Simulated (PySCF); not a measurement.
# C3N3Nd (Nd(NC)3-): the cost of one run

Program: PySCF 2.14.0. Level of theory: PBE0, Nd lcecp-0-SVP with ECP50, N def2-SVP, C def2-SVP; scalar-relativistic core potentials, no spin–orbit coupling. These are calculated values, not measurements.

1 further run of the same task is left out (for a known fault of the program).

**1. Where the work starts**

7 atoms, charge -1, spin multiplicity 1.

Bond lengths: Nd1–N2 2.550 Å, Nd1–N4 2.551 Å, Nd1–N6 2.551 Å, N2–C3 1.180 Å, N4–C5 1.180 Å, N6–C7 1.180 Å. Angles: N2–Nd1–N4 120.0°, N2–Nd1–N6 120.0°, N4–Nd1–N6 120.0°, Nd1–N2–C3 180.0°, Nd1–N4–C5 180.0°, Nd1–N6–C7 180.0°.

Geometry (Å):

```xyz
7

Nd    0.00000    0.00000    0.00000
N     2.55050    0.00000    0.00000
C     3.73050    0.00000    0.00000
N    -1.27530    2.20880    0.00000
C    -1.86530    3.23070    0.00000
N    -1.27530   -2.20880    0.00000
C    -1.86530   -3.23070    0.00000
```

Formal oxidation states: Nd +2. Each metal's 4 4f electrons lie in its core potential, so multiplicities, spins and levels count the valence alone.

**2. SCF at the start, singlet**

The input, run.py (the lines that set the calculation):

```python
mol = gto.M(atom='''
Nd     0.00000     0.00000     0.00000
N      2.55050     0.00000     0.00000
C      3.73050     0.00000     0.00000
N     -1.27530     2.20880     0.00000
C     -1.86530     3.23070     0.00000
N     -1.27530    -2.20880     0.00000
C     -1.86530    -3.23070     0.00000''',
    basis={'Nd': 'lcecp-0-SVP', 'N': 'def2-SVP', 'C': 'def2-SVP'},
    ecp={'Nd': 'lcecp-0-SVP'},
    charge=-1, spin=0)
mf = dft.RKS(mol, xc='PBE0')
mf.grids.atom_grid = (50, 194)  # f atoms: unpruned, at least (60, 302)
mf = mf.density_fit()  # fitting sets: Nd AutoAux, N def2-universal-JKFIT, C def2-universal-JKFIT
mf.conv_tol = 1e-08; mf.max_cycle = 55
mf.kernel(dm0)  # dm0: free metal ions and neutral atoms
```

Started as:

```console
> OMP_NUM_THREADS=2 python run.py
```

What time and memory should one allow on 2 threads of Arm Neoverse V2, shared host?

About 3.5 s, with a peak of 0.59 GiB.
